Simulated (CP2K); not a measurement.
# PM6 run of C3H6OSi (SMILES O[SiH]1C=CC1)

Aim: the energy change on altering one bond length of C3H6OSi at PM6, from 2 runs. 

The results are computed with CP2K 2026.2.

1 further run of the same task is left out (set aside as unsound or not needed).

### Step 1. The structure to begin with

C3H6OSi has 11 atoms, charge 0, and is taken as a singlet. As SMILES, `O[SiH]1C=CC1`. Geometry: relaxed at GFN2-xTB. This is one conformer, not always the lowest.

Bond lengths: O1–Si2 1.626 Å, Si2–C3 1.891 Å, C3–C4 1.334 Å, Si2–C5 1.918 Å, C4–C5 1.505 Å, O1–H6 0.953 Å, Si2–H7 1.461 Å, C3–H8 1.079 Å, C4–H9 1.080 Å, C5–H10 1.088 Å, C5–H11 1.089 Å. Some angles: O1–Si2–C3 120.0°, O1–Si2–C5 111.8°, C3–Si2–C5 73.1°, Si2–C3–C4 93.7°, C3–C4–C5 105.9°, Si2–C5–C4 87.4°, O1–Si2–H7 110.7°, C3–Si2–H7 117.4°, C5–Si2–H7 119.3°, Si2–O1–H6 121.8°.

### Step 2. The energy at PM6

Contents of calc.inp:

```
&FORCE_EVAL
  METHOD QUICKSTEP
  &DFT
    &QS
      METHOD PM6
      EPS_DEFAULT 1.0E-10
      &SE
        &COULOMB
          CUTOFF [angstrom] 50
          RC_RANGE [angstrom] 0
        &END COULOMB
        &EXCHANGE
          CUTOFF [angstrom] 50
          RC_RANGE [angstrom] 0
        &END EXCHANGE
      &END SE
    &END QS
    &POISSON
      PERIODIC NONE
      POISSON_SOLVER ANALYTIC
    &END POISSON
    ! self-consistent field
    &SCF
      SCF_GUESS ATOMIC
      EPS_SCF 1.0E-07
      MAX_SCF 150
      &DIAGONALIZATION
        ALGORITHM STANDARD
      &END DIAGONALIZATION
      &MIXING
        METHOD DIRECT_P_MIXING
        ALPHA 0.4
      &END MIXING
    &END SCF
    ! extra output
    &PRINT
      &MOMENTS
        PERIODIC F
        REFERENCE COM
        MAX_MOMENT 1
      &END MOMENTS
      &MO ON
        ENERGIES T
        OCCUPATION_NUMBERS T
        NDIGITS 6
        &EACH
          QS_SCF 0
        &END EACH
        ADD_LAST NUMERIC
      &END MO
      &HIRSHFELD OFF
      &END HIRSHFELD
    &END PRINT
  &END DFT
  ! structure
  &SUBSYS
    ! vacuum box
    &CELL
      ABC 15.5 16 15.6
      PERIODIC NONE
    &END CELL
    &COORD
      UNIT bohr
      O     -0.5011176     3.7525048     1.7964870
      Si     0.5135331     0.8590506     1.5900156
      C     -1.7080290    -1.7439338     0.5594345
      C     -0.6411841    -1.9761055    -1.7133202
      C      1.4170867    -0.0145131    -1.8105466
      H     -1.3871913     4.3470882     3.2478345
      H      2.2699768     0.2917170     3.6429195
      H     -3.2518974    -2.8483275     1.3026071
      H     -1.0923373    -3.2663349    -3.2291829
      H      1.0966459     1.4148757    -3.2541651
      H      3.2845330    -0.8160404    -2.1320835
    &END COORD
    &TOPOLOGY
      &CENTER_COORDINATES
      &END CENTER_COORDINATES
    &END TOPOLOGY
  &END SUBSYS
&END FORCE_EVAL

&GLOBAL
  PROJECT_NAME calc
  RUN_TYPE ENERGY
  PRINT_LEVEL MEDIUM
&END GLOBAL
```

On the command line:

```console
$ OMP_NUM_THREADS=1 cp2k.psmp -i calc.inp > calc.out 2>&1
```

Standard output:

```text
CP2K| version string:                                       CP2K version 2026.2
[...]
 GLOBAL| Method name                                                        CP2K
[...]
 GLOBAL| Run type                                                         ENERGY
[...]
                             - Atoms:                                         11
[...]
                             - Spherical basis functions:                     31
[...]
 Number of electrons:                                                         28
[...]
     1 P_Mix/Diag. 0.40E+00    0.0     0.72800296       -22.3641804166 -2.24E+01
[...]
    19 DIIS/Diag.  0.52E-07    0.0     0.00000006       -29.9010592830 -5.68E-14
  *** SCF run converged in    19 steps ***
  Core-core repulsion energy [eV]:                           1870.60125357872744
  Core Hamiltonian energy [eV]:                             -1329.00630618884475
  Two-electron integral energy [eV]:                        -2710.48829851433038
  Electronic energy [eV]:                                   -2684.25045544601016
  Total energy [eV]:                                         -813.64920186728261
  Atomic reference energy [eV]:                               811.71254270532404
  Heat of formation [kcal/mol]:                               -44.66042477686899
[...]
 SE_DIPOLE| Moment [Debye]          0.29071635      -0.10780015      -1.20038194
 SE_DIPOLE| Derivative [a.u.]       0.00000000       0.00000000       0.00000000
 ENERGY| Total FORCE_EVAL ( QS ) energy [hartree]            -29.901059282997196
[...]
```

Wall time 0.3 s (1 thread of Arm Neoverse V1, shared host).

### Step 3. The distorted shape

Contents of qs.inp:

```
&GLOBAL
  PROJECT_NAME qs
  RUN_TYPE ENERGY
  PRINT_LEVEL MEDIUM
&END

&FORCE_EVAL
  METHOD QS
  &DFT
    CHARGE 0
    MULTIPLICITY 1
    # Quickstep
    &QS
      METHOD PM6
      EPS_DEFAULT 1.0E-10
      &SE
        &COULOMB
          CUTOFF [angstrom] 50
          RC_RANGE [angstrom] 0
        &END
        &EXCHANGE
          CUTOFF [angstrom] 50
          RC_RANGE [angstrom] 0
        &END
      &END
    &END
    &POISSON
      PERIODIC NONE
      POISSON_SOLVER ANALYTIC
    &END
    &SCF
      SCF_GUESS ATOMIC
      EPS_SCF 1.0E-07
      MAX_SCF 150
      &DIAGONALIZATION
        ALGORITHM STANDARD
      &END
      &MIXING
        METHOD DIRECT_P_MIXING
        ALPHA 0.4
      &END
    &END
    # extra output
    &PRINT
      &MOMENTS
        PERIODIC F
        REFERENCE COM
        MAX_MOMENT 1
      &END
      &MO ON
        ENERGIES T
        OCCUPATION_NUMBERS T
        NDIGITS 6
        &EACH
          QS_SCF 0
        &END
        ADD_LAST NUMERIC
      &END
      &HIRSHFELD OFF
      &END
    &END
  &END
  # structure
  &SUBSYS
    # box in angstrom
    &CELL
      ABC [angstrom] 15.8 16 15.6
      PERIODIC NONE
    &END
    &COORD
      UNIT bohr
      O     -1.1546642     4.0330138     1.9090146
      Si    -0.1400136     1.1395597     1.7025431
      C     -2.3615756    -1.4634247     0.6719620
      C     -1.2947307    -1.6955964    -1.6007927
      C      0.7635401     0.2659960    -1.6980191
      H     -2.0407379     4.6275972     3.3603620
      H      1.6164302     0.5722261     3.7554471
      H     -3.9054441    -2.5678184     1.4151346
      H     -1.7458840    -2.9858259    -3.1166554
      H      0.4430992     1.6953848    -3.1416376
      H      3.2845330    -0.8160404    -2.1320835
    &END
    &TOPOLOGY
      &CENTER_COORDINATES
      &END
    &END
  &END
&END
```

On the command line:

```console
$ OMP_NUM_THREADS=1 cp2k.psmp qs.inp > qs.out
```

Standard output:

```text
CP2K| version string:                                       CP2K version 2026.2
[...]
 GLOBAL| Method name                                                        CP2K
[...]
 GLOBAL| Run type                                                         ENERGY
[...]
                             - Atoms:                                         11
[...]
                             - Spherical basis functions:                     31
[...]
 Number of electrons:                                                         28
[...]
     1 P_Mix/Diag. 0.40E+00    0.0     0.72801060       -22.4988470792 -2.25E+01
[...]
    19 DIIS/Diag.  0.82E-07    0.0     0.00000009       -29.8555338027 -9.24E-14
  *** SCF run converged in    19 steps ***
  Core-core repulsion energy [eV]:                           1851.98423692199935
  Core Hamiltonian energy [eV]:                             -1324.78114869703745
  Two-electron integral energy [eV]:                        -2679.22695754748793
  Electronic energy [eV]:                                   -2664.39462747078142
  Total energy [eV]:                                         -812.41039054878183
  Atomic reference energy [eV]:                               811.71254270532404
  Heat of formation [kcal/mol]:                               -16.09275484847307
[...]
 SE_DIPOLE| Moment [Debye]          0.00459162       0.04970283      -1.02749139
 SE_DIPOLE| Derivative [a.u.]       0.00000000       0.00000000       0.00000000
 ENERGY| Total FORCE_EVAL ( QS ) energy [hartree]            -29.855533802741171
[...]
```

Wall time 0.3 s (1 thread of Arm Neoverse V1, shared host).

### Step 4. Results

Level: PM6.

```
                                                          quantity           value
                                         first shape: total energy    -29.90106 Eh
                                        first shape: dipole moment          1.24 D
                                          first shape: HOMO energy        -9.73 eV
                                    first shape: heat of formation  -44.7 kcal/mol
                                     distorted shape: total energy    -29.85553 Eh
                                    distorted shape: dipole moment          1.03 D
                                      distorted shape: HOMO energy        -9.47 eV
                                distorted shape: heat of formation  -16.1 kcal/mol
energy change with the C5–H11 bond stretched from 1.089 to 1.470 Å        1.239 eV
```

**Reading.** With the C5–H11 bond stretched from 1.089 to 1.470 Å the energy rises by 1.24 eV (120 kJ/mol). The first shape isn't relaxed at this level, so the change isn't measured from a minimum.
